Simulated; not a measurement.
# ClF3Zr: molecular dynamics

Aim: follow the molecule's vibrations and see whether its bonds hold. The start is relaxed first. Runs: 100 steps of 2 fs at constant energy, with velocities drawn for 100 K; 100 steps of 2 fs under a Nosé-Hoover thermostat at 3000 K; 40 steps of 12 fs at constant energy, with velocities drawn for 50 K.

Program: an electronic-structure code. Level of theory: RKS B3LYP-D4/def2-SVP. These are calculated values, not measurements.

## 1. The system as given

Bond lengths: Zr1–F2 1.980 Å, Zr1–Cl3 2.520 Å, Zr1–F4 1.979 Å, Zr1–F5 1.979 Å. Angles: F2–Zr1–Cl3 109.5°, F2–Zr1–F4 109.5°, F2–Zr1–F5 109.5°, Cl3–Zr1–F4 109.5°, Cl3–Zr1–F5 109.5°, F4–Zr1–F5 109.5°.

Coordinates:

```xyz
5

Zr    0.0000    0.0000    0.0000
F     0.0000    0.0000    1.9800
Cl    2.3764    0.0000   -0.8392
F    -0.9326    1.6157   -0.6593
F    -0.9326   -1.6157   -0.6593
```

## 2. Relaxing the start

input.yaml reads:

```yaml
crystal:
  periodic: [false, false, false]
  atoms:
    - { symbol: Zr, position_ang: [0.0, 0.0, 0.0] }
    - { symbol: F, position_ang: [0.0, 0.0, 1.98] }
    - { symbol: Cl, position_ang: [2.3764, 0.0, -0.8392] }
    - { symbol: F, position_ang: [-0.9326, 1.6157, -0.6593] }
    - { symbol: F, position_ang: [-0.9326, -1.6157, -0.6593] }
basis:
  gaussian: { orbitals: def2-SVP }
hamiltonian:
  xc: b3lyp
  dispersion: d4
relax:
  f_tol: 0.02
  max_steps: 40
```

Started as:

```
> dft run input.yaml --threads 1 --pin off --max-ram 2048MiB --backend cpu --events-out ev --progress --plain --runs-dir out
```

Standard output (excerpt; [...] marks lines left out):

```text
Warning: RAYON_NUM_THREADS=1 ignored (pool sized by the plan → 1); use --threads N
[...]
Functional definition: B3LYP
[...]
940 factors; integrals over basis functions are off by at most 3.2e-4 eV
[...]
mean field -21952.90914371 eV, -806.7545308153 hartree, gradient 3.5e-5 eV, S^2 0.000000; 0 other end points of the search recorded, 0 dependent functions left out
[...]
reference -21952.90945091 eV, -806.7545421046 hartree; 28, 28 occupied and 63, 63 virtual orbitals, 940 factors
relax step   1: F+E_penalty+E_count = -21953.07749734 eV  Δ(F+E_penalty+E_count) = +0.000e0 eV  max|allowed force component| = 2.227e0 eV/Å  Δτ_max = 0.0000 Å  (28 SCF iters, accepted)
[...]
relax step   3: F+E_penalty+E_count = -21953.55268172 eV  Δ(F+E_penalty+E_count) = -6.843e-2 eV  max|allowed force component| = 8.561e-2 eV/Å  Δτ_max = 0.0528 Å  (32 SCF iters, accepted)
[...]
relax step   4: F+E_penalty+E_count = -21953.55301576 eV  Δ(F+E_penalty+E_count) = -3.340e-4 eV  max|allowed force component| = 1.197e-2 eV/Å  Δτ_max = 0.0042 Å  (26 SCF iters, accepted)
940 factors; integrals over basis functions are off by at most 3.2e-4 eV
mean field -21953.37363406 eV, -806.7716005205 hartree, gradient 6.9e-6 eV, S^2 0.000000; 1 other end points of the search recorded, 0 dependent functions left out
[...]
reference -21953.37393608 eV, -806.7716116197 hartree; 28, 28 occupied and 63, 63 virtual orbitals, 940 factors
Total energy: -21953.55331779 eV, -806.7782037758 hartree
Atom 0 at     0.023029    -0.000000    -0.007546 Å, force    -0.011352    -0.000000     0.004249 eV/Å
Atom 1 at     0.010032    -0.000000     1.891060 Å, force    -0.002867    -0.000000    -0.011965 eV/Å
Atom 2 at     2.243130     0.000000    -0.792177 Å, force     0.008003    -0.000000    -0.002812 eV/Å
Atom 3 at    -0.882495     1.546511    -0.634568 Å, force     0.003108    -0.010310     0.005264 eV/Å
Atom 4 at    -0.882495    -1.546511    -0.634568 Å, force     0.003108     0.010310     0.005264 eV/Å
Dipole moment:    -0.022903    -0.000000     0.008121 e Å
```

It took 23 s on 1 thread of Arm Neoverse V1, shared host; peak memory 0.19 GiB.

The steps of the relaxation:

| step | energy from step 1 (eV) | largest force component (eV/Å) |
| --- | --- | --- |
| 1 | 0.0000 | 2.2267 |
| 2 | -0.4068 | 1.4880 |
| 3 | -0.4752 | 0.0856 |
| 4 | -0.4755 | 0.0120 |

Step 1 is the start.

After: Bond lengths: Zr1–F2 1.899 Å, Zr1–Cl3 2.355 Å, Zr1–F4 1.899 Å, Zr1–F5 1.899 Å. Angles: F2–Zr1–Cl3 109.9°, F2–Zr1–F4 109.1°, F2–Zr1–F5 109.1°, Cl3–Zr1–F4 109.9°, Cl3–Zr1–F5 109.9°, F4–Zr1–F5 109.1°.

## 3. Run 1

100 steps of 2 fs at constant energy, with velocities drawn for 100 K, from the relaxed start.

input.yaml reads:

```yaml
crystal:
  periodic: [false, false, false]
  atoms:
    - { symbol: Zr, position_ang: [0.023029, 0.0, -0.007546] }
    - { symbol: F, position_ang: [0.010032, 0.0, 1.89106] }
    - { symbol: Cl, position_ang: [2.24313, 0.0, -0.792177] }
    - { symbol: F, position_ang: [-0.882495, 1.546511, -0.634568] }
    - { symbol: F, position_ang: [-0.882495, -1.546511, -0.634568] }
basis:
  gaussian: { orbitals: def2-SVP }
hamiltonian:
  xc: b3lyp
  dispersion: d4
md:
  timestep: 2.0
  n_steps: 100
  ensemble: nve
  temperature: 100.0
  initial_velocities: maxwell_boltzmann
  seed: 519680
```

Started as:

```
> dft run input.yaml --threads 1 --pin off --max-ram 2048MiB --backend cpu --events-out ev --progress --plain --runs-dir out
```

Standard output (excerpt; [...] marks lines left out):

```text
Warning: RAYON_NUM_THREADS=1 ignored (pool sized by the plan → 1); use --threads N
[...]
[... 1 set-up line as earlier in the session ...]
[...]
942 factors; integrals over basis functions are off by at most 3.1e-4 eV
[...]
mean field -21953.37363434 eV, -806.7716005310 hartree, gradient 2.9e-5 eV, S^2 0.000000; 0 other end points of the search recorded, 0 dependent functions left out
[...]
reference -21953.37393637 eV, -806.7716116302 hartree; 28, 28 occupied and 63, 63 virtual orbitals, 942 factors
md step     0: t =     0.00 fs  T =   100.0 K  F+E_penalty+E_count = -21953.55301607 eV  E_kin = 0.038778 eV  conserved = -21953.51423807 eV  (28 SCF iters)
[...]
md step    12: t =    24.00 fs  T =    44.1 K  F+E_penalty+E_count = -21953.53123664 eV  E_kin = 0.017105 eV  conserved = -21953.51413194 eV  (33 SCF iters, 3 dispersion substeps)
[...]
md step    24: t =    48.00 fs  T =    66.7 K  F+E_penalty+E_count = -21953.54009688 eV  E_kin = 0.025880 eV  conserved = -21953.51421640 eV  (33 SCF iters, 3 dispersion substeps)
[...]
md step    36: t =    72.00 fs  T =    63.3 K  F+E_penalty+E_count = -21953.53872349 eV  E_kin = 0.024532 eV  conserved = -21953.51419134 eV  (33 SCF iters, 3 dispersion substeps)
[...]
md step    48: t =    96.00 fs  T =    60.5 K  F+E_penalty+E_count = -21953.53761458 eV  E_kin = 0.023464 eV  conserved = -21953.51415076 eV  (33 SCF iters, 3 dispersion substeps)
md step    49: t =    98.00 fs  T =    53.9 K  F+E_penalty+E_count = -21953.53502387 eV  E_kin = 0.020900 eV  conserved = -21953.51412408 eV  (34 SCF iters, 3 dispersion substeps)
md step    50: t =   100.00 fs  T =    45.7 K  F+E_penalty+E_count = -21953.53179691 eV  E_kin = 0.017715 eV  conserved = -21953.51408168 eV  (24 SCF iters, 3 dispersion substeps)
```

## 4. More of the same log: dynamics from the start

Output, continued (excerpt; [...] marks lines left out):

```text
md step    51: t =   102.00 fs  T =    37.6 K  F+E_penalty+E_count = -21953.52859553 eV  E_kin = 0.014562 eV  conserved = -21953.51403399 eV  (24 SCF iters, 3 dispersion substeps)
[...]
md step    63: t =   126.00 fs  T =    74.5 K  F+E_penalty+E_count = -21953.54302504 eV  E_kin = 0.028874 eV  conserved = -21953.51415125 eV  (33 SCF iters, 3 dispersion substeps)
[...]
md step    75: t =   150.00 fs  T =    31.6 K  F+E_penalty+E_count = -21953.52633060 eV  E_kin = 0.012266 eV  conserved = -21953.51406502 eV  (25 SCF iters, 3 dispersion substeps)
[...]
md step    87: t =   174.00 fs  T =    42.1 K  F+E_penalty+E_count = -21953.53042459 eV  E_kin = 0.016341 eV  conserved = -21953.51408322 eV  (33 SCF iters, 3 dispersion substeps)
[...]
md step    99: t =   198.00 fs  T =    77.0 K  F+E_penalty+E_count = -21953.54398073 eV  E_kin = 0.029847 eV  conserved = -21953.51413331 eV  (28 SCF iters, 3 dispersion substeps)
[...]
md step   100: t =   200.00 fs  T =    75.8 K  F+E_penalty+E_count = -21953.54351009 eV  E_kin = 0.029405 eV  conserved = -21953.51410481 eV  (28 SCF iters, 3 dispersion substeps)
Total energy: -21953.54381290 eV, -806.7778544776 hartree
Atom 0 at     0.021472    -0.001541    -0.006248 Å, force    -0.086386    -0.130989     0.204389 eV/Å
Atom 1 at    -0.007171     0.002083     1.908425 Å, force     0.022514    -0.001515    -0.486849 eV/Å
Atom 2 at     2.250335     0.004899    -0.803638 Å, force    -0.202988    -0.007758     0.088633 eV/Å
Atom 3 at    -0.869808     1.559436    -0.635599 Å, force     0.086737    -0.204313     0.070087 eV/Å
Atom 4 at    -0.883950    -1.563264    -0.635746 Å, force     0.180123     0.344574     0.123740 eV/Å
Dipole moment:    -0.022502     0.001514     0.000834 e Å
```

Run time: 7.9 min. Hardware: 1 thread of Arm Neoverse V1, shared host; peak memory 0.19 GiB.

## 5. Frames and traces

The trajectory, every 4 steps (energies from step 0):

| time (fs) | T (K) | potential energy change (meV/atom) | total energy change (meV/atom) |
| --- | --- | --- | --- |
| 0.0 | 100 | 0.0 | 0.00 |
| 8.0 | 62 | 3.0 | 0.04 |
| 16.0 | 32 | 5.3 | 0.05 |
| 24.0 | 44 | 4.4 | 0.02 |
| 32.0 | 41 | 4.7 | 0.04 |
| 40.0 | 56 | 3.5 | 0.03 |
| 48.0 | 67 | 2.6 | 0.00 |
| 56.0 | 18 | 6.4 | 0.05 |
| 64.0 | 12 | 6.9 | 0.05 |
| 72.0 | 63 | 2.9 | 0.01 |
| 80.0 | 69 | 2.4 | 0.03 |
| 88.0 | 63 | 2.9 | 0.03 |
| 96.0 | 61 | 3.1 | 0.02 |
| 104.0 | 31 | 5.4 | 0.05 |
| 112.0 | 49 | 4.0 | 0.04 |
| 120.0 | 91 | 0.7 | 0.00 |
| 128.0 | 62 | 3.0 | 0.03 |
| 136.0 | 26 | 5.8 | 0.05 |
| 144.0 | 31 | 5.4 | 0.02 |
| 152.0 | 32 | 5.3 | 0.04 |
| 160.0 | 55 | 3.5 | 0.03 |
| 168.0 | 70 | 2.3 | 0.01 |
| 176.0 | 30 | 5.5 | 0.04 |
| 184.0 | 21 | 6.2 | 0.05 |
| 192.0 | 65 | 2.7 | 0.02 |
| 200.0 | 76 | 1.9 | 0.03 |

time (fs), T (K) and a bar:
```
      0.0        100 ##############################
      8.0         62 ##################
     18.0         33 #########
     26.0         45 #############
     34.0         40 ############
     44.0         69 ####################
     52.0         46 #############
     60.0          3 
     70.0         52 ###############
     78.0         72 #####################
     86.0         62 ##################
     96.0         61 ##################
    104.0         31 #########
    114.0         62 ##################
    122.0         91 ###########################
    130.0         49 ##############
    140.0         27 ########
    148.0         32 #########
    156.0         40 ###########
    166.0         72 #####################
    174.0         42 ############
    182.0         15 ####
    192.0         65 ###################
    200.0         76 #######################
```

## 6. Frames from the trajectory

Extended XYZ, with forces in eV/Å:

```xyz
5
time_fs=24.0 T=44 dE=0.0218
Zr    0.017    0.003    0.002    0.590   -0.026   -0.278
F     0.017   -0.009    1.903   -0.040    0.017   -0.101
Cl    2.284   -0.003   -0.803   -0.666    0.007    0.230
F    -0.914    1.521   -0.657    0.062   -0.018    0.083
F    -0.907   -1.522   -0.648    0.054    0.019    0.065
5
time_fs=50.0 T=58 dE=0.0163
Zr    0.042    0.005   -0.004   -0.642   -0.099    0.171
F     0.015   -0.014    1.900    0.020    0.027   -0.127
Cl    2.240   -0.004   -0.784    0.366    0.009   -0.145
F    -0.932    1.498   -0.660    0.116    0.077    0.051
F    -0.921   -1.500   -0.648    0.140   -0.015    0.050
5
time_fs=76.0 T=73 dE=0.0104
Zr    0.034    0.004   -0.005   -0.149    0.073   -0.084
F     0.017   -0.011    1.885   -0.001    0.015    0.282
Cl    2.243   -0.005   -0.784    0.242    0.007   -0.100
F    -0.920    1.507   -0.649   -0.011    0.196   -0.022
F    -0.906   -1.505   -0.640   -0.081   -0.290   -0.077
5
time_fs=100.0 T=46 dE=0.0212
Zr    0.011    0.003   -0.006    0.475   -0.125   -0.072
F     0.019   -0.002    1.902   -0.038    0.007   -0.341
Cl    2.280   -0.003   -0.798   -0.658    0.011    0.216
F    -0.897    1.552   -0.636    0.087   -0.168    0.079
F    -0.890   -1.555   -0.639    0.134    0.275    0.119
5
time_fs=124.0 T=85 dE=0.0059
Zr    0.016   -0.002   -0.014    0.197    0.129   -0.088
F     0.012    0.008    1.874   -0.011   -0.017    0.286
Cl    2.236   -0.001   -0.787    0.070    0.000   -0.030
F    -0.862    1.570   -0.611   -0.097    0.044   -0.073
F    -0.857   -1.567   -0.620   -0.159   -0.156   -0.096
5
time_fs=150.0 T=32 dE=0.0267
Zr    0.025   -0.003   -0.021   -0.805   -0.111    0.556
F     0.002    0.014    1.888    0.039   -0.025   -0.327
Cl    2.207    0.002   -0.782    0.657   -0.001   -0.228
F    -0.845    1.590   -0.601    0.014   -0.170   -0.040
F    -0.852   -1.594   -0.617    0.095    0.307    0.039
5
time_fs=176.0 T=30 dE=0.0273
Zr    0.002   -0.005   -0.007    1.002    0.188   -0.471
F     0.000    0.011    1.875   -0.031   -0.022    0.453
Cl    2.263    0.005   -0.806   -0.552   -0.015    0.210
F    -0.841    1.578   -0.612   -0.176    0.069   -0.078
F    -0.850   -1.574   -0.620   -0.242   -0.220   -0.114
5
time_fs=200.0 T=76 dE=0.0095
Zr    0.021   -0.002   -0.006   -0.086   -0.131    0.204
F    -0.007    0.002    1.908    0.022   -0.002   -0.487
Cl    2.250    0.005   -0.804   -0.203   -0.008    0.089
F    -0.870    1.559   -0.636    0.087   -0.204    0.070
F    -0.884   -1.563   -0.636    0.180    0.345    0.124
```

Reading of run 1. The temperature starts at 100 K and averages 49 K in the second half, where it ranges from 15 to 91 K; a mean near half the start is what vibrations about a minimum give, since they share energy equally between motion and strain. The total energy strays from its start by at most 0.06 meV/atom, 1.6 % of the mean kinetic energy, so a step of 2 fs is short enough over this time. No bond forms or breaks.

## 7. Run 2

100 steps of 2 fs under a Nosé-Hoover thermostat at 3000 K, from the relaxed start.

Changes to input.yaml since step 3:

```diff
@@ -16,5 +16,6 @@
   n_steps: 100
-  ensemble: nve
-  temperature: 100.0
+  ensemble: nvt_nose_hoover
+  temperature: 3000.0
   initial_velocities: maxwell_boltzmann
-  seed: 519680
+  seed: 352169
+  nose_hoover: { tau: 300.0, chain_length: 5 }
```

Started as:

```
> dft run input.yaml --threads 1 --pin off --max-ram 2048MiB --backend cpu --events-out ev --progress --plain --runs-dir out
```

Standard output (excerpt; [...] marks lines left out):

```text
Warning: RAYON_NUM_THREADS=1 ignored (pool sized by the plan → 1); use --threads N
[...]
[... 1 set-up line as earlier in the session ...]
[...]
942 factors; integrals over basis functions are off by at most 3.1e-4 eV
[...]
mean field -21953.37363434 eV, -806.7716005310 hartree, gradient 2.9e-5 eV, S^2 0.000000; 0 other end points of the search recorded, 0 dependent functions left out
[...]
reference -21953.37393637 eV, -806.7716116302 hartree; 28, 28 occupied and 63, 63 virtual orbitals, 942 factors
md step     0: t =     0.00 fs  T =  3000.0 K  F+E_penalty+E_count = -21953.55301607 eV  E_kin = 1.163340 eV  conserved = -21952.38967608 eV  (28 SCF iters)
[...]
md step    12: t =    24.00 fs  T =  1957.3 K  F+E_penalty+E_count = -21953.14427522 eV  E_kin = 0.758997 eV  conserved = -21952.38660393 eV  (32 SCF iters, 5 dispersion substeps)
[...]
md step    24: t =    48.00 fs  T =  1505.5 K  F+E_penalty+E_count = -21952.96671174 eV  E_kin = 0.583812 eV  conserved = -21952.38710142 eV  (32 SCF iters, 5 dispersion substeps)
[...]
md step    36: t =    72.00 fs  T =  2246.3 K  F+E_penalty+E_count = -21953.24772552 eV  E_kin = 0.871079 eV  conserved = -21952.38878524 eV  (32 SCF iters, 5 dispersion substeps)
[...]
md step    48: t =    96.00 fs  T =  2191.7 K  F+E_penalty+E_count = -21953.20676855 eV  E_kin = 0.849907 eV  conserved = -21952.38476105 eV  (33 SCF iters, 5 dispersion substeps)
md step    49: t =    98.00 fs  T =  2433.5 K  F+E_penalty+E_count = -21953.29995801 eV  E_kin = 0.943671 eV  conserved = -21952.38620147 eV  (32 SCF iters, 5 dispersion substeps)
md step    50: t =   100.00 fs  T =  2580.7 K  F+E_penalty+E_count = -21953.35614241 eV  E_kin = 1.000731 eV  conserved = -21952.38753263 eV  (32 SCF iters, 5 dispersion substeps)
```

## 8. More of the same log: dynamics from the start

Output, continued (excerpt; [...] marks lines left out):

```text
md step    51: t =   102.00 fs  T =  2585.3 K  F+E_penalty+E_count = -21953.35646159 eV  E_kin = 1.002522 eV  conserved = -21952.38835165 eV  (32 SCF iters, 5 dispersion substeps)
[...]
md step    63: t =   126.00 fs  T =  1967.6 K  F+E_penalty+E_count = -21953.09189338 eV  E_kin = 0.762980 eV  conserved = -21952.38616821 eV  (32 SCF iters, 5 dispersion substeps)
[...]
md step    75: t =   150.00 fs  T =  1826.8 K  F+E_penalty+E_count = -21953.02514212 eV  E_kin = 0.708388 eV  conserved = -21952.38969813 eV  (31 SCF iters, 5 dispersion substeps)
[...]
md step    87: t =   174.00 fs  T =  2066.7 K  F+E_penalty+E_count = -21953.08668862 eV  E_kin = 0.801442 eV  conserved = -21952.38567562 eV  (32 SCF iters, 5 dispersion substeps)
[...]
md step    99: t =   198.00 fs  T =  3013.5 K  F+E_penalty+E_count = -21953.42166639 eV  E_kin = 1.168593 eV  conserved = -21952.38917886 eV  (33 SCF iters, 5 dispersion substeps)
[...]
md step   100: t =   200.00 fs  T =  2982.8 K  F+E_penalty+E_count = -21953.40452326 eV  E_kin = 1.156665 eV  conserved = -21952.38964061 eV  (29 SCF iters, 5 dispersion substeps)
Total energy: -21953.40482250 eV, -806.7727466745 hartree
Atom 0 at    -0.018083     0.002396    -0.061134 Å, force     1.940496    -0.555452     0.409683 eV/Å
Atom 1 at     0.236891     0.003319     1.806970 Å, force    -0.375400     0.015265     0.359131 eV/Å
Atom 2 at     2.321674     0.034694    -0.632891 Å, force    -0.685902     0.021233    -0.199524 eV/Å
Atom 3 at    -1.017545     1.470663    -0.613373 Å, force    -0.615097     1.055536    -0.380334 eV/Å
Atom 4 at    -0.923462    -1.550221    -0.611584 Å, force    -0.264097    -0.536582    -0.188956 eV/Å
Dipole moment:    -0.204555     0.033437    -0.090265 e Å
```

It took 8.5 min on 1 thread of Arm Neoverse V1, shared host; peak memory 0.19 GiB.

## 9. Frames and traces

The trajectory, every 8 steps (energies from step 0):

| time (fs) | T (K) | potential energy change (meV/atom) | conserved energy change (meV/atom) |
| --- | --- | --- | --- |
| 0.0 | 3000 | 0.0 | 0.00 |
| 16.0 | 1898 | 86.4 | 0.84 |
| 32.0 | 617 | 186.9 | 1.68 |
| 48.0 | 1506 | 117.3 | 0.51 |
| 64.0 | 766 | 176.6 | 1.74 |
| 80.0 | 1733 | 103.2 | 1.27 |
| 96.0 | 2192 | 69.2 | 0.98 |
| 112.0 | 1276 | 144.6 | 2.26 |
| 128.0 | 1570 | 123.8 | 1.12 |
| 144.0 | 1211 | 153.1 | 1.13 |
| 160.0 | 557 | 208.3 | 2.56 |
| 176.0 | 1732 | 120.3 | 1.23 |
| 192.0 | 2054 | 98.9 | 1.25 |
| 200.0 | 2983 | 29.7 | 0.01 |

time (fs), T (K) and a bar:
```
      0.0       3000 ##############################
      8.0       1755 ###############
     18.0       2134 ####################
     26.0       1631 ##############
     34.0        429 
     44.0       1070 #######
     52.0       1471 ############
     60.0        453 
     70.0       2025 ###################
     78.0       1977 ##################
     86.0       1268 ##########
     96.0       2192 #####################
    104.0       2423 #######################
    114.0       1382 ###########
    122.0       2397 #######################
    130.0       1155 ########
    140.0        598 ##
    148.0       1766 ################
    156.0        918 ######
    166.0       1831 ################
    174.0       2067 ###################
    182.0        932 ######
    192.0       2054 ###################
    200.0       2983 ##############################
```

## 10. Snapshots as a file

Positions (Å) and forces (eV/Å):

```xyz
5
time_fs=24.0 T=1957 dE=0.4087
Zr   -0.024    0.065    0.008    0.944   -0.670    0.277
F    -0.074   -0.325    1.918    0.077    0.904   -1.179
Cl    2.248   -0.005   -0.864   -1.098    0.067    0.542
F    -0.746    1.686   -0.815    0.128   -1.097    0.725
F    -0.721   -1.662   -0.422   -0.051    0.797   -0.365
5
time_fs=50.0 T=1564 dE=0.5634
Zr    0.002    0.077    0.018   -0.380    0.438   -0.067
F    -0.133   -0.408    1.848    0.172    0.867    0.610
Cl    2.114   -0.002   -0.866    1.053   -0.023   -0.161
F    -0.662    1.687   -0.864   -0.188   -0.713    0.621
F    -0.619   -1.645   -0.350   -0.656   -0.568   -1.004
5
time_fs=76.0 T=2183 dE=0.3355
Zr    0.024    0.050    0.030   -1.514   -1.079    0.853
F    -0.153   -0.216    1.984    0.301    0.613   -1.702
Cl    2.132    0.002   -0.884    0.794    0.020   -0.036
F    -0.717    1.640   -0.812    0.149   -0.943    0.671
F    -0.680   -1.667   -0.559    0.270    1.389    0.214
5
time_fs=100.0 T=2581 dE=0.1969
Zr    0.003   -0.025    0.058    1.228    1.870   -0.678
F    -0.117    0.073    1.974    0.035   -0.202   -0.545
Cl    2.268    0.006   -0.902   -1.163   -0.021    0.728
F    -0.834    1.552   -0.693    0.387   -0.990    0.551
F    -0.756   -1.516   -0.772   -0.486   -0.656   -0.056
5
time_fs=124.0 T=2267 dE=0.3406
Zr    0.060   -0.077    0.040   -1.172    0.715   -0.334
F    -0.066    0.362    1.926    0.181   -0.777   -0.756
Cl    2.263    0.010   -0.823   -0.199    0.008    0.173
F    -0.983    1.418   -0.514    0.573   -0.376   -0.048
F    -0.921   -1.428   -0.961    0.616    0.429    0.966
5
time_fs=150.0 T=1827 dE=0.5279
Zr    0.070   -0.099    0.000   -0.704    1.331    0.690
F     0.035    0.439    1.825    0.082   -0.713    0.469
Cl    2.255    0.018   -0.718    0.952    0.040   -0.441
F    -1.058    1.336   -0.429    0.072    0.592   -0.557
F    -0.979   -1.332   -0.947   -0.403   -1.250   -0.161
5
time_fs=176.0 T=1732 dE=0.6013
Zr    0.026   -0.070   -0.033   -1.372    1.855    0.522
F     0.187    0.292    1.911   -0.353   -0.836   -2.034
Cl    2.367    0.032   -0.674   -1.192   -0.100    0.071
F    -1.142    1.480   -0.523    1.750   -1.898    0.449
F    -1.048   -1.495   -0.864    1.167    0.978    0.992
5
time_fs=200.0 T=2983 dE=0.1485
Zr   -0.018    0.002   -0.061    1.940   -0.555    0.410
F     0.237    0.003    1.807   -0.375    0.015    0.359
Cl    2.322    0.035   -0.633   -0.686    0.021   -0.200
F    -1.018    1.471   -0.613   -0.615    1.056   -0.380
F    -0.923   -1.550   -0.612   -0.264   -0.537   -0.189
```

Reading of run 2. Against a set 3000 K the second half averages 1612 K with a spread of 696 K; 124 meV/atom has gone into potential energy, and a thermostat that acts over some 300 fs has not made it up in 200 fs. The conserved energy strays from its start by at most 2.56 meV/atom, 2.1 % of the mean kinetic energy, fair for a step of 2 fs. The bonds all hold.

[end of part 1 of 2]
